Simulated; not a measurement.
# H10N2Si3: molecular dynamics, part 2 of 2

Aim: follow the molecule's vibrations and see whether its bonds hold. The start is relaxed first. Runs: 40 steps of 4 fs under a Langevin thermostat at 400 K; 30 steps of 1 fs at constant energy (fourth-order Milne integrator), with velocities drawn for 2000 K. SMILES of the start: N[Si](N)([SiH3])[SiH3].

RKS PBE0-D4/STO-3G.

**6. Run 2**

30 steps of 1 fs at constant energy (fourth-order milne integrator), with velocities drawn for 2000 K, from the relaxed start. H is given a mass of 2.014 u.

Input file input.yaml:

```yaml
crystal:
  periodic: [false, false, false]
  atoms:
    - { symbol: Si, position_ang: [-0.036075, -0.051111, 0.002096] }
    - { symbol: "N", position_ang: [-0.06129, -0.380443, 1.753446] }
    - { symbol: H, position_ang: [-1.047542, -0.333941, 2.10474] }
    - { symbol: H, position_ang: [0.423795, 0.388457, 2.274604] }
    - { symbol: Si, position_ang: [2.155841, -0.03942, -0.574244] }
    - { symbol: H, position_ang: [2.756455, -1.345879, -0.443752] }
    - { symbol: H, position_ang: [2.326725, 0.380785, -1.945432] }
    - { symbol: H, position_ang: [2.905013, 0.87802, 0.252426] }
    - { symbol: Si, position_ang: [-1.079075, 1.840969, -0.682851] }
    - { symbol: H, position_ang: [-2.36532, 2.008161, -0.048201] }
    - { symbol: H, position_ang: [-0.286666, 3.007795, -0.372023] }
    - { symbol: H, position_ang: [-1.286474, 1.829443, -2.112405] }
    - { symbol: "N", position_ang: [-1.018953, -1.391112, -0.64279] }
    - { symbol: H, position_ang: [-0.558001, -2.304136, -0.41471] }
    - { symbol: H, position_ang: [-1.018733, -1.368489, -1.690504] }
basis:
  gaussian: { orbitals: STO-3G }
hamiltonian:
  xc: pbe0
  dispersion: d4
md:
  timestep: 1.0
  n_steps: 30
  ensemble: nve_milne
  temperature: 2000.0
  initial_velocities: maxwell_boltzmann
  seed: 997171
  masses: [{ species: H, mass: 2.014 }]
```

The run is started by

```console
> dft run input.yaml --threads 1 --pin off --max-ram 2048MiB --backend cpu --events-out ev --progress --plain --runs-dir out
```

Standard output, shortened:

```text
Warning: RAYON_NUM_THREADS=1 ignored (pool sized by the plan → 1); use --threads N
[...]
Functional definition: PBE0
[...]
631 factors; integrals over basis functions are off by at most 1.3e-5 eV
[...]
mean field -26450.41789459 eV, -972.0349288891 hartree, gradient 5.1e-5 eV, S^2 0.000000; 0 other end points of the search recorded, 0 dependent functions left out
[...]
reference -26450.41791571 eV, -972.0349296653 hartree; 33, 33 occupied and 14, 14 virtual orbitals, 631 factors
md step     0: t =     0.00 fs  T =  2000.0 K  F+E_penalty+E_count = -26450.76000872 eV  E_kin = 3.360760 eV  conserved = -26447.39924874 eV  (21 SCF iters)
[...]
md step     7: t =     7.00 fs  T =  1268.9 K  F+E_penalty+E_count = -26449.53819683 eV  E_kin = 2.132310 eV  conserved = -26447.40588652 eV  (25 SCF iters, 3 dispersion substeps)
[...]
Atom 5 at     2.475507    -1.194063    -1.149961 Å, force     0.080206     0.810088     0.632035 eV/Å
Atom 6 at     2.228369     1.051607    -1.628117 Å, force     0.362230     0.582403     0.215975 eV/Å
Atom 7 at     2.478321     0.300376     0.686958 Å, force     2.084891     0.805263     2.051215 eV/Å
Atom 8 at    -0.950752     1.911916    -0.670942 Å, force     0.000070     0.059236    -1.188715 eV/Å
Atom 9 at    -1.576340     2.782026     0.339763 Å, force     0.097632    -0.618837    -0.419282 eV/Å
Atom 10 at     0.301306     2.693356    -1.108104 Å, force    -1.874149    -0.996161     0.229967 eV/Å
Atom 11 at    -1.929093     1.589992    -1.797838 Å, force     1.205648     0.932051     1.152001 eV/Å
Atom 12 at    -0.823206    -1.700518    -0.711340 Å, force    -0.308155     0.991243     1.976493 eV/Å
Atom 13 at    -0.297384    -2.397133    -0.130891 Å, force    -0.264672    -0.270544     0.502985 eV/Å
Atom 14 at    -0.527344    -2.038537    -1.643609 Å, force     0.534579     0.983512    -1.077392 eV/Å
Dipole moment:     0.464324     0.352584    -0.070419 e Å
```

Run time: 87 s. Hardware: 1 thread of Intel Xeon Platinum 8488C (Sapphire Rapids), shared host; peak memory 0.15 GiB.

**7. What the atoms did**

One step in 2; energies are changes from step 0:

```csv
time (fs),T (K),potential energy change (meV/atom),total energy change (meV/atom)
0.0,2000,0.0,0.00
2.0,1557,49.7,0.06
4.0,1427,63.4,-0.82
6.0,1445,63.4,1.26
8.0,1095,100.9,-0.52
10.0,959,116.8,0.22
12.0,1145,94.6,-1.20
14.0,1299,79.0,0.50
16.0,1241,85.0,-0.04
18.0,1527,52.8,-0.18
20.0,1315,76.9,0.17
22.0,971,115.2,-0.05
24.0,1066,104.3,-0.43
26.0,1266,82.1,-0.14
28.0,935,119.5,0.22
30.0,780,135.9,-0.76
```

time (fs), T (K) and a bar:
```
      0.0       2000 ##############################
      1.0       1860 ###########################
      3.0       1389 ###############
      4.0       1427 ################
      5.0       1490 ##################
      7.0       1269 ############
      8.0       1095 ########
      9.0        979 #####
     10.0        959 #####
     12.0       1145 #########
     13.0       1279 #############
     14.0       1299 #############
     16.0       1241 ############
     17.0       1387 ###############
     18.0       1527 ###################
     20.0       1315 #############
     21.0       1100 ########
     22.0        971 #####
     23.0        968 #####
     25.0       1209 ###########
     26.0       1266 ############
     27.0       1162 ##########
     29.0        759 
     30.0        780 #
```

**8. Frames from the trajectory**

Positions (Å) and forces (eV/Å):

```xyz
15
time_fs=4.0 T=1427 dE=0.9506
Si   -0.074   -0.067   -0.042    1.343    0.382    3.456
N    -0.086   -0.368    1.795    2.573   -2.446   -5.059
H    -1.003   -0.201    2.057   -4.154    0.925    1.917
H     0.521    0.244    2.296    1.281    1.808    1.259
Si    2.108   -0.037   -0.579    2.445    2.912    0.359
H     2.754   -1.301   -0.496    0.126   -0.646   -0.110
H     2.442    0.583   -1.888   -0.584   -0.763    0.591
H     2.986    0.902    0.308   -1.651   -1.513   -0.951
Si   -1.050    1.854   -0.661   -0.984   -1.322    0.625
H    -2.312    2.114   -0.030   -0.089    0.100    0.281
H    -0.222    2.954   -0.596    1.211    1.503    0.524
H    -1.307    1.738   -2.013   -0.495   -0.200   -1.869
N    -0.955   -1.427   -0.627   -1.476    0.903   -1.190
H    -0.570   -2.332   -0.399    0.850   -1.444    0.769
H    -0.917   -1.396   -1.660   -0.395   -0.200   -0.604
15
time_fs=9.0 T=979 dE=1.7173
Si   -0.111   -0.082   -0.071    2.350    1.368    4.453
N    -0.094   -0.375    1.790   -2.557    1.696    1.048
H    -1.192    0.013    2.143    4.761   -1.082   -0.897
H     0.693    0.196    2.388   -2.625   -0.777   -1.970
Si    2.067   -0.015   -0.583    2.733    1.228   -0.390
H     2.755   -1.299   -0.574   -0.413    0.143   -0.251
H     2.522    0.755   -1.763   -0.905   -0.934    0.006
H     2.925    0.790    0.295   -0.836   -0.449    0.485
Si   -1.020    1.864   -0.632   -0.075    1.005   -2.504
H    -2.251    2.256    0.021    0.258    0.056    0.219
H    -0.052    2.996   -0.821   -0.782   -1.018    0.779
H    -1.377    1.609   -2.038   -0.136    0.216    0.602
N    -0.894   -1.471   -0.625   -1.030   -2.879   -1.431
H    -0.525   -2.442   -0.321   -0.357    1.962   -0.291
H    -0.830   -1.456   -1.672   -0.385   -0.534    0.142
15
time_fs=13.0 T=1279 dE=1.2241
Si   -0.127   -0.087   -0.067    1.789    0.249    3.989
N    -0.127   -0.366    1.789   -0.672    0.307   -0.910
H    -1.010    0.112    2.159    0.779   -0.360   -0.140
H     0.653    0.117    2.330   -0.436    0.026   -0.851
Si    2.050    0.011   -0.589    0.486   -1.737   -1.269
H     2.727   -1.294   -0.657   -0.570    0.489   -0.261
H     2.514    0.818   -1.661   -0.446   -0.025   -1.191
H     2.808    0.659    0.325    1.125    1.238    2.688
Si   -0.997    1.877   -0.622   -0.346    1.138   -3.504
H    -2.182    2.374    0.080    0.581   -0.114   -0.020
H     0.039    2.970   -0.937   -1.308   -1.449    0.969
H    -1.449    1.522   -2.034    0.186    0.667    1.558
N    -0.860   -1.532   -0.641   -1.492    0.767   -1.472
H    -0.501   -2.412   -0.268    0.521   -0.587    0.344
H    -0.793   -1.547   -1.680   -0.196   -0.610    0.069
15
time_fs=17.0 T=1387 dE=1.0292
Si   -0.133   -0.090   -0.042    0.687   -0.612    2.025
N    -0.166   -0.360    1.774    0.508   -3.299   -3.758
H    -0.815    0.225    2.189   -4.360    2.419    1.513
H     0.611    0.047    2.220    3.849    0.849    0.983
Si    2.037    0.030   -0.599    1.004   -0.315    1.268
H     2.659   -1.258   -0.759   -0.087   -0.142   -0.252
H     2.471    0.876   -1.642   -0.142    0.393   -1.005
H     2.748    0.598    0.523   -0.111   -0.007    0.176
Si   -0.977    1.894   -0.630   -1.309   -0.555   -1.476
H    -2.071    2.484    0.139    0.497   -0.165   -0.082
H     0.042    2.847   -0.983    0.134    0.130    0.402
H    -1.511    1.481   -1.926   -0.176    0.574    0.253
N    -0.841   -1.589   -0.671   -1.027    1.659    0.555
H    -0.446   -2.408   -0.194    0.317   -0.509   -0.002
H    -0.770   -1.683   -1.689    0.216   -0.421   -0.601
15
time_fs=21.0 T=1100 dE=1.5119
Si   -0.135   -0.097   -0.007    0.063   -0.145   -1.767
N    -0.199   -0.376    1.732    0.226    3.522    4.800
H    -0.860    0.440    2.280    1.837   -2.973   -2.403
H     0.770    0.014    2.148   -1.919   -1.236   -1.101
Si    2.029    0.048   -0.604    1.438    1.399    2.437
H     2.585   -1.232   -0.881    0.319   -0.512   -0.183
H     2.413    0.956   -1.690   -0.285   -0.306    0.449
H     2.688    0.544    0.738   -0.738   -0.710   -2.368
Si   -0.963    1.909   -0.645   -1.603   -2.034    1.246
H    -1.924    2.583    0.193    0.096   -0.037    0.121
H     0.060    2.735   -1.002    1.812    1.584   -0.477
H    -1.591    1.482   -1.804   -1.020    0.132   -1.654
N    -0.832   -1.629   -0.696    0.087   -0.290    1.425
H    -0.371   -2.433   -0.128   -0.769    1.221   -1.325
H    -0.731   -1.847   -1.726    0.455    0.385    0.802
15
time_fs=26.0 T=1266 dE=1.2315
Si   -0.137   -0.106    0.023   -0.633   -0.530   -3.770
N    -0.235   -0.352    1.742    1.877    0.127    1.528
H    -0.769    0.446    2.182    0.273   -0.241   -0.045
H     0.803   -0.132    1.979   -1.651   -0.319    0.749
Si    2.030    0.077   -0.593    0.258   -0.450    0.532
H     2.519   -1.234   -1.046    0.071    0.641    0.391
H     2.313    1.026   -1.702   -0.058   -0.401    1.086
H     2.552    0.412    0.775    0.458   -0.027   -1.496
Si   -0.956    1.913   -0.658    0.223   -0.745   -0.610
H    -1.730    2.701    0.273   -0.036   -0.146    0.043
H     0.222    2.720   -1.060   -0.934   -0.445    0.077
H    -1.779    1.510   -1.791    0.139    0.771    0.025
N    -0.823   -1.678   -0.709   -0.778    1.793    0.309
H    -0.337   -2.380   -0.149    0.431   -1.175    0.811
H    -0.637   -2.003   -1.698    0.360    1.148    0.369
15
time_fs=30.0 T=780 dE=2.0386
Si   -0.143   -0.116    0.025   -0.829   -0.778   -3.400
N    -0.244   -0.334    1.769   -1.345   -4.637   -3.403
H    -0.684    0.454    2.100   -1.756    4.100    2.497
H     0.720   -0.284    1.896    3.822    0.542    2.561
Si    2.032    0.099   -0.580   -1.810   -2.506   -2.330
H     2.475   -1.194   -1.150    0.080    0.810    0.632
H     2.228    1.052   -1.628    0.362    0.582    0.216
H     2.478    0.300    0.687    2.085    0.805    2.051
Si   -0.951    1.912   -0.671    0.000    0.059   -1.189
H    -1.576    2.782    0.340    0.098   -0.619   -0.419
H     0.301    2.693   -1.108   -1.874   -0.996    0.230
H    -1.929    1.590   -1.798    1.206    0.932    1.152
N    -0.823   -1.700   -0.711   -0.308    0.991    1.976
H    -0.297   -2.397   -0.131   -0.265   -0.271    0.503
H    -0.527   -2.038   -1.644    0.535    0.984   -1.077
```

Reading of run 2. The temperature starts at 2000 K and averages 1150 K in the second half, where it ranges from 759 to 1527 K; a mean near half the start is what vibrations about a minimum give, since they share energy equally between motion and strain. The total energy strays from its start by at most 1.67 meV/atom, 1.2 % of the mean kinetic energy, so a step of 1 fs is short enough over this time. The bonds all hold.

**9. Outcome**

What follows sums up all 2 parts.

| quantity | value |
| --- | --- |
| relaxation of the start | 27 moves, 0.944 eV lower |
| run 1: length | 37 steps of 4 fs, cut short |
| run 1: temperature, first and last step | 373 and 274566 K |
| run 1: temperature, second half | mean 188875 K, from 70709 to 482642 K |
| run 1: potential energy, second half | +4458 meV/atom from this run's first step |
| run 1: bonds formed or broken | 12 |
| run 2: length | 30 steps of 1 fs |
| run 2: temperature, first and last step | 2000 and 780 K |
| run 2: temperature, second half | mean 1150 K, from 759 to 1527 K |
| run 2: potential energy, second half | +95 meV/atom from this run's first step |
| run 2: largest change of the total energy | 1.67 meV/atom |
| run 2: bonds formed or broken | 0 |

**Reading.** Mean temperatures of the second halves: none that means anything (unstable run), 1150 K. Bonds changed in run 1 (an artefact of the unstable or too long step). 30 fs on 15 atoms is far too short and small for converged averages. The nuclei move classically, without zero-point motion, which matters most for hydrogen. In so small a basis the energies are only a sketch.
